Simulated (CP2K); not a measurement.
# IPEA1-xTB run of C2H7ClSi2 (SMILES [SiH3]/C=C\[SiH2]Cl)

Aim: the energy change on altering one bond length of C2H7ClSi2 at IPEA1-xTB, from 2 runs. 

Program for the calculation: CP2K 2026.2.

4 further runs of the same task are left out: 4 set aside as unsound or not needed.

## Step 1: The molecule

The species is C2H7ClSi2 (12 atoms), meant as a singlet with charge 0. SMILES: `[SiH3]/C=C\[SiH2]Cl`. Geometry: relaxed at GFN2-xTB. This is one conformer, not always the lowest.

Bond lengths: Si1–C2 1.886 Å, C2–C3 1.333 Å, C3–Si4 1.883 Å, Si4–Cl5 2.022 Å, Si1–H6 1.466 Å, Si1–H7 1.463 Å, Si1–H8 1.466 Å, C2–H9 1.087 Å, C3–H10 1.087 Å, Si4–H11 1.461 Å, Si4–H12 1.463 Å. Some angles: Si1–C2–C3 126.9°, C2–C3–Si4 127.1°, C3–Si4–Cl5 109.6°, Si1–C2–H9 115.6°, C3–C2–H9 117.5°, C2–Si1–H6 107.3°, C2–Si1–H7 110.3°, C2–Si1–H8 109.6°, C2–C3–H10 117.9°, Si4–C3–H10 115.0°.

## Step 2: Energy and gradient at IPEA1-xTB

File run.inp:

```
&GLOBAL
    PROJECT run
    RUN_TYPE ENERGY_FORCE
    PRINT_LEVEL MEDIUM
&END GLOBAL
&FORCE_EVAL
    METHOD QUICKSTEP
    &DFT
        &QS
            METHOD XTB
            EPS_DEFAULT 1.0E-10
            &XTB
                GFN_TYPE TBLITE
                &TBLITE
                    METHOD IPEA1
                &END TBLITE
                CHECK_ATOMIC_CHARGES F
            &END XTB
        &END QS
        &POISSON
            PERIODIC NONE
            POISSON_SOLVER ANALYTIC
        &END POISSON
        &SCF
            SCF_GUESS ATOMIC
            EPS_SCF 1.0E-06
            MAX_SCF 150
            ADDED_MOS 2
            &DIAGONALIZATION
                ALGORITHM STANDARD
            &END DIAGONALIZATION
            &MIXING
                METHOD DIRECT_P_MIXING
                ALPHA 0.4
            &END MIXING
            &SMEAR ON
                METHOD FERMI_DIRAC
                ELECTRONIC_TEMPERATURE [K] 300
            &END SMEAR
        &END SCF
        &PRINT
            &MOMENTS
                PERIODIC F
                REFERENCE COM
                MAX_MOMENT 1
            &END MOMENTS
            &MO ON
                ENERGIES T
                OCCUPATION_NUMBERS T
                NDIGITS 6
                &EACH
                    QS_SCF 0
                &END EACH
                ADD_LAST NUMERIC
            &END MO
            &HIRSHFELD OFF
            &END HIRSHFELD
        &END PRINT
    &END DFT
    &SUBSYS
        &CELL
            ABC 12.3 11.8 13
            PERIODIC NONE
        &END CELL
        &COORD
            Si    -1.239360     0.938470     1.015830
            C      0.608680     0.569440     0.932620
            C      1.228270    -0.220660     0.056080
            Si     0.441830    -1.194750    -1.350290
            Cl    -0.205450     0.079250    -2.780460
            H     -1.460820     1.791620     2.187020
            H     -1.673350     1.637480    -0.193580
            H     -1.984000    -0.314460     1.172060
            H      1.220930     1.069150     1.678830
            H      2.307180    -0.326840     0.141010
            H     -0.706880    -1.979060    -0.903380
            H      1.462970    -2.049630    -1.955750
        &END COORD
        &TOPOLOGY
            &CENTER_COORDINATES
            &END CENTER_COORDINATES
        &END TOPOLOGY
    &END SUBSYS
    &PRINT
        &FORCES ON
        &END FORCES
    &END PRINT
&END FORCE_EVAL
```

On the command line:

```sh
OMP_NUM_THREADS=1 cp2k.psmp -i run.inp -o run.out
```

Standard output:

```text
CP2K| version string:                                       CP2K version 2026.2
[...]
 GLOBAL| Method name                                                        CP2K
[...]
 GLOBAL| Run type                                                   ENERGY_FORCE
[...]
                             - Atoms:                                         12
[...]
                             - Spherical basis functions:                     51
[...]
 Number of electrons:                                                         30
[...]
  *** SCF run converged in    13 steps ***
[...]
  Fermi energy:                                                -0.31972587430138
[...]
 TB_DIPOLE| Moment [Debye]          1.13966097      -0.38506098       0.53743243
 TB_DIPOLE| Derivative [a.u.]       0.00000000       0.00000000       0.00000000
[...]
 ENERGY| Total FORCE_EVAL ( QS ) energy [hartree]            -16.973881445396440
 FORCES| Atomic forces [hartree/bohr]
 FORCES|   Atom     x               y               z               |f|
 FORCES|      1 -6.91907954E-03 -2.71533590E-04  1.20818315E-03   7.02901833E-03
 FORCES|      2 -2.65520509E-02  2.15529647E-02  2.08109320E-02   4.00329438E-02
 FORCES|      3  1.04332118E-02 -2.52908565E-02 -2.75289281E-02   3.88113542E-02
 FORCES|      4 -8.59137001E-03 -7.09930925E-04 -1.83497029E-02   2.02738067E-02
 FORCES|      5  6.41275282E-03 -1.46568622E-02  1.52861332E-02   2.21271977E-02
 FORCES|      6  8.22772839E-04 -7.93723964E-03 -1.12190471E-02   1.37674887E-02
 FORCES|      7  2.98024115E-03 -7.07605679E-03  1.14362562E-02   1.37746278E-02
 FORCES|      8  6.02490504E-03  1.29753452E-02 -2.40548662E-03   1.45067374E-02
 FORCES|      9  7.51785313E-03  2.95379698E-03  4.78878800E-03   9.39018226E-03
 FORCES|     10  7.37802365E-03  1.86538619E-03  3.94703873E-03   8.57286494E-03
 FORCES|     11  1.13838353E-02  8.40284375E-03 -4.36682491E-03   1.48077226E-02
 FORCES|     12 -1.08910952E-02  8.19214292E-03  6.39265838E-03   1.50530144E-02
 FORCES| Sum    -6.07153217E-17  2.56739074E-16  4.83987850E-16
[...]
```

Wall time 1.1 s (1 thread of Intel Xeon Platinum 8488C (Sapphire Rapids), shared host); peak memory 0.19 GiB.

## Step 3: The distorted shape at the same level

File run.inp:

```
&FORCE_EVAL
  METHOD Quickstep
  &DFT
    &QS
      METHOD XTB
      EPS_DEFAULT 1.0E-10
      &XTB
        GFN_TYPE TBLITE
        &TBLITE
          METHOD IPEA1
        &END TBLITE
        CHECK_ATOMIC_CHARGES F
      &END XTB
    &END QS
    &POISSON
      PERIODIC NONE
      POISSON_SOLVER ANALYTIC
    &END POISSON
    &SCF
      SCF_GUESS ATOMIC
      EPS_SCF 1.0E-06
      MAX_SCF 150
      ADDED_MOS 2
      &DIAGONALIZATION
        ALGORITHM STANDARD
      &END DIAGONALIZATION
      &MIXING
        METHOD DIRECT_P_MIXING
        ALPHA 0.4
      &END MIXING
      &SMEAR ON
        METHOD FERMI_DIRAC
        ELECTRONIC_TEMPERATURE [K] 300
      &END SMEAR
    &END SCF
    &PRINT
      &MOMENTS
        PERIODIC F
        REFERENCE COM
        MAX_MOMENT 1
      &END MOMENTS
      &MO ON
        ENERGIES T
        OCCUPATION_NUMBERS T
        NDIGITS 6
        &EACH
          QS_SCF 0
        &END EACH
        ADD_LAST NUMERIC
      &END MO
      &HIRSHFELD OFF
      &END HIRSHFELD
    &END PRINT
  &END DFT
  &SUBSYS
    &CELL
      ABC 12.3 11.8 13.1
      PERIODIC NONE
    &END CELL
    &COORD
      Si    -1.174637     0.811079     1.158837
      C      0.673403     0.442049     1.075627
      C      1.292993    -0.348051     0.199087
      Si     0.506553    -1.322141    -1.207283
      Cl    -0.205450     0.079250    -2.780460
      H     -1.396097     1.664229     2.330027
      H     -1.608627     1.510089    -0.050573
      H     -1.919277    -0.441851     1.315067
      H      1.285653     0.941759     1.821837
      H      2.371903    -0.454231     0.284017
      H     -0.642157    -2.106451    -0.760373
      H      1.527693    -2.177021    -1.812743
    &END COORD
    &TOPOLOGY
      &CENTER_COORDINATES
      &END CENTER_COORDINATES
    &END TOPOLOGY
  &END SUBSYS
  &PRINT
    &FORCES ON
    &END FORCES
  &END PRINT
&END FORCE_EVAL
&GLOBAL
  PROJECT_NAME run
  RUN_TYPE ENERGY_FORCE
  PRINT_LEVEL MEDIUM
&END GLOBAL
```

On the command line:

```sh
OMP_NUM_THREADS=1 cp2k.psmp -i run.inp > run.out 2>&1
```

Standard output:

```text
CP2K| version string:                                       CP2K version 2026.2
[...]
 GLOBAL| Method name                                                        CP2K
[...]
 GLOBAL| Run type                                                   ENERGY_FORCE
[...]
                             - Atoms:                                         12
[...]
                             - Spherical basis functions:                     51
[...]
 Number of electrons:                                                         30
[...]
  *** SCF run converged in    13 steps ***
[...]
  Fermi energy:                                                -0.32859083258681
[...]
 TB_DIPOLE| Moment [Debye]          1.43466391      -0.91882004       1.57678066
 TB_DIPOLE| Derivative [a.u.]       0.00000000       0.00000000       0.00000000
[...]
 ENERGY| Total FORCE_EVAL ( QS ) energy [hartree]            -16.954495010305131
 FORCES| Atomic forces [hartree/bohr]
 FORCES|   Atom     x               y               z               |f|
 FORCES|      1 -8.09592863E-03  2.34306941E-04  7.63897286E-04   8.13526270E-03
 FORCES|      2 -2.65694763E-02  2.21504291E-02  2.12337605E-02   4.05888059E-02
 FORCES|      3  9.17915211E-03 -2.41510549E-02 -3.16006892E-02   4.08183028E-02
 FORCES|      4 -1.93256712E-02  2.28140969E-02 -4.19370413E-02   5.15041747E-02
 FORCES|      5  2.18199786E-02 -4.47733793E-02  4.93704734E-02   7.01299551E-02
 FORCES|      6  9.05048809E-04 -7.93641049E-03 -1.11256635E-02   1.36962080E-02
 FORCES|      7  3.13288868E-03 -7.13284777E-03  1.13110245E-02   1.37343286E-02
 FORCES|      8  6.22229952E-03  1.27633170E-02 -2.35587498E-03   1.43933811E-02
 FORCES|      9  7.50681879E-03  2.22070256E-03  4.95224806E-03   9.26329363E-03
 FORCES|     10  7.28206264E-03  1.51807294E-03  3.13047390E-03   8.07049247E-03
 FORCES|     11  1.03374491E-02  1.12943801E-02 -7.33931771E-03   1.69791478E-02
 FORCES|     12 -1.23946222E-02  1.09983871E-02  3.59670898E-03   1.69566356E-02
 FORCES| Sum     1.73472348E-18  1.31838984E-16  1.31838984E-16
[...]
```

Run time: 1.1 s. Hardware: 1 thread of Intel Xeon Platinum 8488C (Sapphire Rapids), shared host; peak memory 0.19 GiB.

## Step 4: What came out

At IPEA1-xTB:

```
                                                           quantity         value
                                          first shape: total energy  -16.97388 Eh
             first shape: dipole moment (from atomic charges alone)        1.32 D
                                           first shape: HOMO energy     -11.82 eV
                                           first shape: LUMO energy      -7.80 eV
                                         first shape: HOMO–LUMO gap       4.02 eV
                              first shape: largest force on an atom    2.059 eV/Å
                                      distorted shape: total energy  -16.95450 Eh
         distorted shape: dipole moment (from atomic charges alone)        2.32 D
                                       distorted shape: HOMO energy     -11.95 eV
                                       distorted shape: LUMO energy      -8.05 eV
                                     distorted shape: HOMO–LUMO gap       3.91 eV
                          distorted shape: largest force on an atom    3.606 eV/Å
energy change with the Si4–Cl5 bond stretched from 2.022 to 2.224 Å      0.528 eV
```

In words: With the Si4–Cl5 bond stretched from 2.022 to 2.224 Å the energy rises by 0.53 eV (12.2 kcal/mol). The first shape isn't relaxed at this level, so the change isn't measured from a minimum. The largest force (first shape) is 2.06 eV/Å: the shape isn't a stationary point for this species at this level. The dipole (first shape) comes from point charges on the atoms alone, without atomic dipoles, so it is partial. The dipole (distorted shape) comes from point charges on the atoms alone, without atomic dipoles, so it is partial.
